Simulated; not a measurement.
# HfH2: a trial structure relaxed

The task: take a trial cell of HfH2 to zero force and stress.

Method: DFT PBE, scalar-relativistic, plane waves, PAW.

## Step 1: Starting point

It takes space group P-6m2 (No. 187, hexagonal). Conventional cell: a = 3.262 Å, b = 3.262 Å, c = 3.716 Å, α = 90.00°, β = 90.00°, γ = 120.00°. Hf (site symmetry -6m2) has 2 H at 1.86 Å as nearest neighbours. H (site symmetry -6m2) is surrounded by 3 H at 1.88 Å. H (site symmetry -6m2) has 2 Hf at 1.86 Å and 3 H at 1.88 Å as nearest neighbours.

As a file:

```cif
data_structure
_symmetry_space_group_name_H-M 'P 1'
_symmetry_Int_Tables_number 1
_cell_length_a 3.2620
_cell_length_b 3.2620
_cell_length_c 3.7161
_cell_angle_alpha 90.000
_cell_angle_beta 90.000
_cell_angle_gamma 120.000
_cell_volume 34.24
loop_
_atom_site_label
_atom_site_type_symbol
_atom_site_fract_x
_atom_site_fract_y
_atom_site_fract_z
_atom_site_occupancy
Hf1 Hf 0.00000 0.00000 0.50000 1
H1 H 0.33333 0.66667 0.00000 1
H2 H 0.00000 0.00000 0.00000 1
```

The cell is invented: random cell by space group and Wyckoff sites (P-6m2, No. 187). Lengths come from tabulated atomic sizes and are only a guess.

## Step 2: Probe: one point on a coarse mesh

The input, input.yaml:

```yaml
crystal:
  lattice:
    - [3.26201482, 0.0, 0.0]
    - [-1.63100741, 2.8249877, 0.0]
    - [0.0, 0.0, 3.7161102]
  atoms:
    - { symbol: Hf, position: [0.0, 0.0, 0.5] }
    - { symbol: H, position: [0.33333333, 0.66666667, 0.0] }
    - { symbol: H, position: [0.0, 0.0, 0.0] }
basis:
  ecutwfc: 420
kpoints:
  mp_grid: { grid: [6, 6, 6] }
hamiltonian:
  xc: pbe
scf:
  occupations: { method: gaussian, width: 0.1 }
  lower_state_search: "off"
output:
  forces: true
  stress: true
  eigenvalues: true
```

Command:

```sh
dft run input.yaml --threads 1 --pin off --max-ram 2560MiB --backend cpu --events-out ev --progress --plain --runs-dir out
```

Output (excerpt; [...] marks lines left out):

```text
[...]
SCF converged after 7 iterations
Free energy (F): -15751.970254 eV
[...]
E sigma→0 (E₀):  -15751.966192 eV
Entropy (-TS):   -0.008124 eV (-2.708 meV/atom)
Fermi energy:    13.175980 eV
[...]
--- Forces (eV/Å), atoms counted from 1 ---
  atom   1  Hf    -0.00000000     0.00000000     0.00000000
  atom   2  H     -0.00000000     0.00000000    -0.00000000
  atom   3  H      0.00000000    -0.00000000     0.00000000
[...]
--- Stress (GPa, compression-positive) ---
       -4.752167      -0.000000       0.000000
       -0.000000      -4.752167       0.000000
        0.000000       0.000000     -12.097268
  P = ⅓ Tr σ = -7.2005 GPa (-72.005 kbar)
--- Band table (eV; the first three rows and the last of 28) ---
  k-point 0: bands = ["-49.4157", "-18.1106", "-17.7852", "-17.7852", "0.6103", "0.6103", "0.6200", "0.6236", "0.6355", "0.6355", "0.6848", "3.7448", "9.3434", "14.2775", "14.2775", "16.3528", "17.1184", "17.1184"]
[...]
```

Wall time 1.9 s (1 thread of Intel Xeon Platinum 8259CL at 2.50GHz (Skylake/Cascade Lake), shared host); peak memory 0.33 GiB.

Read-out: pressure -7.2 GPa, largest force 0.00 eV/Å, gap on this mesh none (metal). A guess like this is first relaxed loosely on the coarse mesh.

## Step 3: A loose first relaxation

input.yaml, as its differences from that of step 2:

```diff
@@ -22 +22,6 @@
   eigenvalues: true
+relax:
+  adjacent_minimum: "off"
+  f_tol: 0.04
+  max_steps: 70
+  cell: { stress_tol: 0.4 }
```

Command:

```sh
dft run input.yaml --threads 1 --pin off --max-ram 2560MiB --backend cpu --events-out ev --progress --plain --runs-dir out
```

Output:

```text
Warning: RAYON_NUM_THREADS=1 ignored (pool sized by the plan → 1); use --threads N
Engine: dft, x86_64-unknown-linux-gnu
Pseudopotentials: kind: paw
Pseudopotential: Hf, paw, valence charge 26, recommended cutoff 420 eV (normal), Hf.paw
Pseudopotential: H, paw, valence charge 1, recommended cutoff 420 eV (normal), H.paw
Functional definition: PBE
  parameter kappa = 0.804
  parameter beta = 0.06672455060314922
  exchange = pbe_x(kappa = kappa, mu = beta*pi^2/3)
  correlation = pbe_c(beta = beta)
Crystal: 3 atoms, lattice volume = 34.245 Å³
Basis set: ecut = 420 eV, 709 PW (Γ), exchange–correlation on 48×48×50 points (8 copies of the dense FFT grid, shifted against one another)
Bands: 18, of which v1, the nominal top of the filled ones, is band 14 counted from 1 (13 counted from 0)
Symmetry: 12 space group operations
Space group: P-6m2 (ITA 187), of the structure as read, at distance tolerance 3.2e-5 Å
k-points: 28 of 216 (time reversal used)
Non-local potential: Hf, projectors of the file, l = 0: 3, l = 1: 2, l = 2: 2, l = 3: 3
Non-local potential: H, projectors of the file, l = 0: 2, l = 1: 1
PAW form: soft (Blöchl's): semilocal exchange-correlation on the pseudo side does not see the compensation charge
PAW one-centre angular grid: Hf, 590 points (default); XC on 64 Gauss nodes
PAW one-centre angular grid: H, 110 points (default); XC on 64 Gauss nodes
Initial density: superposition of atomic densities (neutral atoms: chi_scale 0, normalization atom), corrected by the library's trained network
Initial wavefunctions: pseudopotential atomic-orbital guess
Functional: x = pbe(κ = 0.804, μ = 0.2195149727645171), c = pbe(β = 0.06672455060314922)
SCF iter   1: F=—  HF=-15751.969575 eV  |F-HF|=—  |Δ(HF+E_count)|=         —  Δρ=3.70e-3  dr2=4.66e-3  ethr=1.77e-3  ⟨swp⟩=3.7  Hψ=2004  notcnv=0
preconditioner: auto → none  [metal: Δε(μ)=0.079 eV  Ē_g=17.431 eV  σ=0.100 eV  W_gap=0.40  n_scr=8 (ndim 8)  ℏωp=32.4 eV  f_vac=0.000  D(μ)=1.62/eV (n_scr^D=20)  sad-step TF]
SCF iter   2: F=—  HF=-15751.969952 eV  |F-HF|=—  |Δ(HF+E_count)|=   3.77e-4  Δρ=2.37e-3  dr2=2.12e-3  ethr=1.66e-5  ⟨swp⟩=1.6  Hψ=745  notcnv=0
SCF iter   3: F=—  HF=-15751.970328 eV  |F-HF|=—  |Δ(HF+E_count)|=   3.76e-4  Δρ=4.08e-4  dr2=8.42e-5  ethr=7.56e-6  ⟨swp⟩=2.4  Hψ=747  notcnv=0  defer=4
SCF iter   4: F=—  HF=-15751.970253 eV  |F-HF|=—  |Δ(HF+E_count)|=   7.47e-5  Δρ=2.44e-4  dr2=1.60e-5  ethr=3.01e-7  ⟨swp⟩=2.1  Hψ=899  notcnv=0  defer=3
SCF iter   5: F=—  HF=-15751.970254 eV  |F-HF|=—  |Δ(HF+E_count)|=   6.39e-7  Δρ=5.48e-5  dr2=1.35e-6  ethr=5.72e-8  ⟨swp⟩=2.0  Hψ=875  notcnv=0  defer=3
SCF iter   6: F=—  HF=-15751.970254 eV  |F-HF|=—  |Δ(HF+E_count)|=   9.80e-8  Δρ=1.72e-5  dr2=8.01e-8  ethr=3.57e-10  ⟨swp⟩=4.4  Hψ=2389  notcnv=0
SCF iter   7: F=-15751.970254 eV  HF=-15751.970254 eV  |F-HF|=2.07e-9  |Δ(HF+E_count)|=   1.06e-9  Δρ=5.92e-6  dr2=9.50e-9  ethr=2.86e-10  ⟨swp⟩=4.2  Hψ=1765  notcnv=0
SCF 1 converged in 7 iterations: F = -15751.970254 eV  dr2 = 9.50e-9
relax step   1: F+E_penalty+E_count = -15751.97025376 eV  Δ(F+E_penalty+E_count) = +0.000e0 eV  max|allowed force component| = 3.759e-17 eV/Å  Δτ_max = 0.0000 Å  P = -7.201 GPa  Ω = 34.245 Å³  (7 SCF iters, dr2 threshold 1.00e-7 eV, accepted)
Crystal: 3 atoms, lattice volume = 30.336 Å³
Basis set: ecut = 420 eV, 563 PW (Γ), exchange–correlation on 48×48×50 points (8 copies of the dense FFT grid, shifted against one another)
Initial density: handed on by an earlier stage of this run
Initial wavefunctions: those handed on with the density
iter 1 solved again at ethr=1.57e-4 eV; its pass at ethr=3.10e-3 eV (dr2=4.39e-2 eV) is discarded
SCF iter   1: F=—  HF=-15752.045246 eV  |F-HF|=—  |Δ(HF+E_count)|=         —  Δρ=1.29e-2  dr2=4.48e-2  ethr=1.57e-4  ⟨swp⟩=1.2  Hψ=2833  notcnv=0
preconditioner: auto → none  [metal: Δε(μ)=0.042 eV  Ē_g=17.514 eV  σ=0.100 eV  W_gap=0.23  n_scr=8 (ndim 8)  ℏωp=34.4 eV  f_vac=0.000  D(μ)=2.02/eV (n_scr^D=20)]
SCF iter   2: F=—  HF=-15752.032363 eV  |F-HF|=—  |Δ(HF+E_count)|=   1.29e-2  Δρ=3.81e-3  dr2=7.28e-3  ethr=1.57e-4  ⟨swp⟩=2.1  Hψ=928  notcnv=0
SCF iter   3: F=—  HF=-15752.030577 eV  |F-HF|=—  |Δ(HF+E_count)|=   1.79e-3  Δρ=2.20e-3  dr2=9.75e-4  ethr=2.60e-5  ⟨swp⟩=2.0  Hψ=865  notcnv=0
SCF iter   4: F=—  HF=-15752.030493 eV  |F-HF|=—  |Δ(HF+E_count)|=   8.38e-5  Δρ=8.70e-4  dr2=1.59e-4  ethr=3.48e-6  ⟨swp⟩=2.2  Hψ=870  notcnv=0  defer=2
SCF iter   5: F=—  HF=-15752.030504 eV  |F-HF|=—  |Δ(HF+E_count)|=   1.06e-5  Δρ=1.72e-4  dr2=5.13e-6  ethr=5.67e-7  ⟨swp⟩=2.7  Hψ=849  notcnv=0  defer=2
SCF iter   6: F=—  HF=-15752.030503 eV  |F-HF|=—  |Δ(HF+E_count)|=   5.78e-7  Δρ=4.94e-5  dr2=4.25e-7  ethr=1.83e-8  ⟨swp⟩=2.0  Hψ=890  notcnv=0  defer=2
SCF iter   7: F=-15752.030503 eV  HF=-15752.030503 eV  |F-HF|=2.87e-9  |Δ(HF+E_count)|=   2.64e-9  Δρ=7.70e-6  dr2=9.95e-9  ethr=1.07e-9  ⟨swp⟩=5.2  Hψ=2235  notcnv=0
SCF 2 converged in 7 iterations: F = -15752.030503 eV  dr2 = 9.95e-9
relax step   2: F+E_penalty+E_count = -15752.03050293 eV  Δ(F+E_penalty+E_count) = -6.025e-2 eV  max|allowed force component| = 8.674e-17 eV/Å  Δτ_max = 0.0000 Å  P = +4.002 GPa  Ω = 30.336 Å³  energy of the carried Pulay correction = +3.520e-3 eV  (7 SCF iters, dr2 threshold 3.00e-7 eV, accepted)
Crystal: 3 atoms, lattice volume = 31.650 Å³
Basis set: ecut = 420 eV, 577 PW (Γ), exchange–correlation on 48×48×50 points (8 copies of the dense FFT grid, shifted against one another)
iter 1 solved again at ethr=2.10e-5 eV; its pass at ethr=3.10e-3 eV (dr2=5.87e-3 eV) is discarded
SCF iter   1: F=—  HF=-15752.045889 eV  |F-HF|=—  |Δ(HF+E_count)|=         —  Δρ=4.51e-3  dr2=5.79e-3  ethr=2.10e-5  ⟨swp⟩=1.5  Hψ=2695  notcnv=0
preconditioner: auto → none  [insulator: Δε(μ)=0.154 eV  Ē_g=17.566 eV  σ=0.100 eV  W_gap=0.65  n_scr=8 (ndim 8)  ℏωp=33.7 eV  f_vac=0.000  D(μ)=1.66/eV (n_scr^D=20)  ε∞_Penn≈4.7]
SCF iter   2: F=—  HF=-15752.044232 eV  |F-HF|=—  |Δ(HF+E_count)|=   1.66e-3  Δρ=1.24e-3  dr2=8.87e-4  ethr=2.07e-5  ⟨swp⟩=2.3  Hψ=867  notcnv=0
SCF iter   3: F=—  HF=-15752.044022 eV  |F-HF|=—  |Δ(HF+E_count)|=   2.10e-4  Δρ=7.50e-4  dr2=1.24e-4  ethr=3.17e-6  ⟨swp⟩=2.1  Hψ=797  notcnv=0
SCF iter   4: F=—  HF=-15752.044010 eV  |F-HF|=—  |Δ(HF+E_count)|=   1.19e-5  Δρ=3.24e-4  dr2=2.41e-5  ethr=4.45e-7  ⟨swp⟩=2.4  Hψ=871  notcnv=0
SCF iter   5: F=—  HF=-15752.044011 eV  |F-HF|=—  |Δ(HF+E_count)|=   2.75e-7  Δρ=7.07e-5  dr2=9.51e-7  ethr=8.60e-8  ⟨swp⟩=3.0  Hψ=908  notcnv=0
SCF iter   6: F=-15752.044010 eV  HF=-15752.044010 eV  |F-HF|=1.04e-8  |Δ(HF+E_count)|=   1.35e-7  Δρ=1.72e-5  dr2=5.02e-8  ethr=1.07e-9  ⟨swp⟩=6.0  Hψ=2394  notcnv=0
SCF 3 converged in 6 iterations: F = -15752.044010 eV  dr2 = 5.02e-8
relax step   3: F+E_penalty+E_count = -15752.04401042 eV  Δ(F+E_penalty+E_count) = -1.351e-2 eV  max|allowed force component| = 2.764e-17 eV/Å  Δτ_max = 0.0000 Å  P = -0.417 GPa  Ω = 31.650 Å³  energy of the carried Pulay correction = +2.293e-3 eV  (6 SCF iters, dr2 threshold 3.00e-7 eV, accepted)
Crystal: 3 atoms, lattice volume = 31.531 Å³
Basis set: ecut = 420 eV, 575 PW (Γ), exchange–correlation on 48×48×50 points (8 copies of the dense FFT grid, shifted against one another)
iter 1 solved again at ethr=3.24e-7 eV; its pass at ethr=3.10e-3 eV (dr2=9.08e-5 eV) is discarded
SCF iter   1: F=—  HF=-15752.044355 eV  |F-HF|=—  |Δ(HF+E_count)|=         —  Δρ=5.46e-4  dr2=1.00e-4  ethr=3.24e-7  ⟨swp⟩=2.1  Hψ=2636  notcnv=0
preconditioner: auto → none  [insulator: Δε(μ)=0.140 eV  Ē_g=17.533 eV  σ=0.100 eV  W_gap=0.62  n_scr=8 (ndim 8)  ℏωp=33.7 eV  f_vac=0.000  D(μ)=1.74/eV (n_scr^D=20)  ε∞_Penn≈4.7]
SCF iter   2: F=—  HF=-15752.044329 eV  |F-HF|=—  |Δ(HF+E_count)|=   2.57e-5  Δρ=1.61e-4  dr2=1.69e-5  ethr=3.24e-7  ⟨swp⟩=2.2  Hψ=855  notcnv=0
SCF iter   3: F=—  HF=-15752.044324 eV  |F-HF|=—  |Δ(HF+E_count)|=   4.64e-6  Δρ=8.19e-5  dr2=1.26e-6  ethr=6.03e-8  ⟨swp⟩=2.9  Hψ=866  notcnv=0
SCF iter   4: F=-15752.044324 eV  HF=-15752.044324 eV  |F-HF|=5.03e-9  |Δ(HF+E_count)|=   1.71e-7  Δρ=2.47e-5  dr2=1.15e-7  ethr=1.07e-9  ⟨swp⟩=5.2  Hψ=2228  notcnv=0
SCF 4 converged in 4 iterations: F = -15752.044324 eV  dr2 = 1.15e-7
relax step   4: F+E_penalty+E_count = -15752.04432408 eV  Δ(F+E_penalty+E_count) = -3.137e-4 eV  max|allowed force component| = 3.045e-17 eV/Å  Δτ_max = 0.0000 Å  P = -0.018 GPa  Ω = 31.531 Å³  energy of the carried Pulay correction = +2.403e-3 eV  (4 SCF iters, dr2 threshold 3.00e-7 eV, accepted)
Basis set: ecut = 420 eV, 575 PW (Γ), exchange–correlation on 48×48×48 points (8 copies of the dense FFT grid, shifted against one another)
Initial wavefunctions: pseudopotential atomic-orbital guess (no wavefunctions were taken with the density)
iter 1 solved again at ethr=1.14e-8 eV; its pass at ethr=3.10e-3 eV (dr2=3.18e-6 eV) is discarded
SCF iter   1: F=—  HF=-15752.042323 eV  |F-HF|=—  |Δ(HF+E_count)|=         —  Δρ=2.07e-4  dr2=1.45e-6  ethr=1.14e-8  ⟨swp⟩=3.6  Hψ=3664  notcnv=0
preconditioner: auto → none  [insulator: Δε(μ)=0.144 eV  Ē_g=17.537 eV  σ=0.100 eV  W_gap=0.63  n_scr=8 (ndim 8)  ℏωp=33.7 eV  f_vac=0.000  D(μ)=1.74/eV (n_scr^D=20)  ε∞_Penn≈4.7]
SCF iter   2: F=—  HF=-15752.042357 eV  |F-HF|=—  |Δ(HF+E_count)|=   3.41e-5  Δρ=1.14e-4  dr2=1.07e-6  ethr=5.18e-9  ⟨swp⟩=2.4  Hψ=927  notcnv=0
SCF iter   3: F=—  HF=-15752.042358 eV  |F-HF|=—  |Δ(HF+E_count)|=   1.02e-6  Δρ=6.78e-5  dr2=1.75e-7  ethr=3.82e-9  ⟨swp⟩=2.0  Hψ=894  notcnv=0
SCF iter   4: F=—  HF=-15752.042359 eV  |F-HF|=—  |Δ(HF+E_count)|=   8.27e-7  Δρ=2.34e-5  dr2=3.95e-8  ethr=6.26e-10  ⟨swp⟩=2.8  Hψ=790  notcnv=0
SCF iter   5: F=-15752.042359 eV  HF=-15752.042359 eV  |F-HF|=8.07e-9  |Δ(HF+E_count)|=   1.05e-7  Δρ=6.00e-6  dr2=1.32e-9  ethr=6.86e-12  ⟨swp⟩=3.7  Hψ=2245  notcnv=0
SCF 5 converged in 5 iterations: F = -15752.042359 eV  dr2 = 1.32e-9
relax step   5: F+E_penalty+E_count = -15752.04235863 eV  Δ(F+E_penalty+E_count) = +1.965e-3 eV  max|allowed force component| = 4.896e-17 eV/Å  Δτ_max = 0.0000 Å  P = -0.073 GPa  Ω = 31.531 Å³  stress off target by 1.16e-1 GPa  SCF on the basis re-selected at this cell (its energy is not comparable with the rows above)  (5 SCF iters)
basis re-selected at this cell: Δ(F+E_penalty+E_count) = +1.965e-3 eV, ΔP = -0.055 GPa vs the last step (what re-selecting the basis moved, of the pressure what is left beyond the Pulay correction that the steps carried, after the strain that the cell walked since its last selection, with what the two solves' SCF thresholds leave and, on support functions, any second-order correction that the steps lacked; it is no measure of the basis error at this ecutwfc). The dense FFT grid was sized anew with the basis: this SCF ran on 24×24×24 points, the steps before it on 24×24×25, so part of this shift can come from that change (see relax.cell in the input reference). This SCF's stress stands 1.16e-1 GPa from its target on what of the cell is left free (relax.cell.stress_tol is 4.00e-1 GPa) and its largest allowed force component is 4.90e-17 eV/Å (relax.f_tol is 4.00e-2 eV/Å): within both
SCF converged after 5 iterations
Free energy (F): -15752.042359 eV
Harris-Foulkes:  -15752.042359 eV  (|F-HF|=8.07e-9)
Internal energy: -15752.033666 eV  (E = F + TS)
E sigma→0 (E₀):  -15752.038012 eV
Entropy (-TS):   -0.008693 eV (-2.898 meV/atom)
Fermi energy:    14.518635 eV
--- Per-component energies (eV) ---
  E_band       = -99.092334
  E_kinetic    = 450.174844
  E_local      = -5964.604331  (includes V_loc(G=0)·N_el)
  E_nonlocal   = -1241.514187
  E_hartree    = 2761.768174
  E_xc         = -317.494605
  E_vxc        = -288.785393  (∫ρ·V_xc dr)
  E_paw        = -6928.268441  (= ΣΔE_a)
  E_vpaw       = 1422.103206  (= ΣTr[D̂ρ^β])
  E_aug_tail   = -0.002318  (compensation charges beyond the density's cutoff)
  E_ewald      = -4512.092802
  E_smearing   = -0.008693  (= −TS)
  E_closure    = -0.000000  (closes the sum)
  Σ components = -15752.042359   (vs F -15752.042359, Δ=0.00e0)
--- Forces (eV/Å), atoms counted from 1 ---
  atom   1  Hf    -0.00000000    -0.00000000    -0.00000000
  atom   2  H      0.00000000    -0.00000000    -0.00000000
  atom   3  H      0.00000000     0.00000000     0.00000000
  max |Σ_I F_I| component: 7.52e-17 eV/Å
--- Stress (GPa, compression-positive) ---
       -0.051895      -0.000000       0.000000
       -0.000000      -0.051895      -0.000000
        0.000000      -0.000000      -0.115808
  P = ⅓ Tr σ = -0.0732 GPa (-0.732 kbar)
--- Band table (eV; the first three rows and the last of 28) ---
  k-point 0: bands = ["-47.8319", "-16.5560", "-16.1733", "-16.1733", "2.2064", "2.2089", "2.2089", "2.2209", "2.2369", "2.2369", "2.2884", "4.5850", "10.4331", "15.6951", "15.6951", "18.0793", "18.8751", "18.8751"]
  k-point 1: bands = ["-47.8304", "-16.6154", "-16.1710", "-16.1710", "2.2042", "2.2073", "2.2082", "2.2082", "2.2394", "2.2394", "2.2884", "5.0956", "10.5699", "15.7613", "15.7613", "16.7926", "18.4862", "18.4862"]
  k-point 2: bands = ["-47.8276", "-16.7318", "-16.1664", "-16.1664", "2.1794", "2.2066", "2.2066", "2.2080", "2.2444", "2.2444", "2.2885", "6.3739", "10.4162", "15.9001", "15.9001", "16.0659", "17.8438", "17.8438"]
  k-point 27: bands = ["-47.7846", "-16.6811", "-16.5616", "-16.5576", "2.1896", "2.2107", "2.2157", "2.2232", "2.2260", "2.2261", "2.2680", "9.7475", "11.9883", "13.2335", "14.4823", "14.8618", "18.2822", "20.0516"]
--- Relaxed structure (4 steps of the walk, 4 accepted, 1 SCFs on fresh bases) ---
  F+E_penalty+E_count = -15752.04235863 eV   max|allowed force component| = 4.896e-17 eV/Å   (the final SCF, on the basis selected at the relaxed cell)
  cell:  # Å, volume = 31.5311 Å³
    - [3.1861283601140062, -4.212544698532782e-18, 3.507854212794862e-18]
    - [-1.5930641800570031, 2.7592680995767838, -1.7539271063974284e-18]
    - [3.9961721645601875e-18, 3.452830940956242e-33, 3.586594673528039]
  atoms:
    - { symbol: Hf, position: [-6.167905696957427e-17, 2.055968558759304e-17, 0.4999999999999999] }
    - { symbol: H, position: [0.3333333333333332, 0.6666666666666666, 2.9055974983239306e-38] }
    - { symbol: H, position: [-6.167905696957429e-17, 2.055968558759304e-17, -6.982181582025454e-35] }
```

Run time: 9.7 s. Hardware: 1 thread of Intel Xeon Platinum 8259CL at 2.50GHz (Skylake/Cascade Lake), shared host; peak memory 0.36 GiB.

The steps of the relaxation:

| step | energy from step 1 (eV/cell) | largest force component (eV/Å) | pressure (GPa) | volume (Å³) |
| --- | --- | --- | --- | --- |
| 1 | 0.0000 | 0.0000 | -7.20 | 34.24 |
| 2 | -0.0602 | 0.0000 | 4.00 | 30.34 |
| 3 | -0.0738 | 0.0000 | -0.42 | 31.65 |
| 4 | -0.0741 | 0.0000 | -0.02 | 31.53 |
| 5 | -0.0721 | 0.0000 | -0.07 | 31.53 |

Step 1 is the start. Step 5 repeats the geometry before it on a plane-wave basis chosen anew for that cell, so its energy need not be comparable with the rows above.

|  | before | after | change |
| --- | --- | --- | --- |
| a (Å) | 3.262 | 3.186 | -2.3 % |
| b (Å) | 3.262 | 3.186 | -2.3 % |
| c (Å) | 3.716 | 3.587 | -3.5 % |
| volume (Å³/atom) | 11.41 | 10.51 | -7.9 % |
| shortest distance (Å) | 1.858 | 1.793 | -3.5 % |
| space group (0.01 Å) | P-6m2 | P-6m2 | same |

The run keeps the 12 symmetry operations of the start, so it could not have lowered the symmetry.

(Part 1 of 2 ends here.)
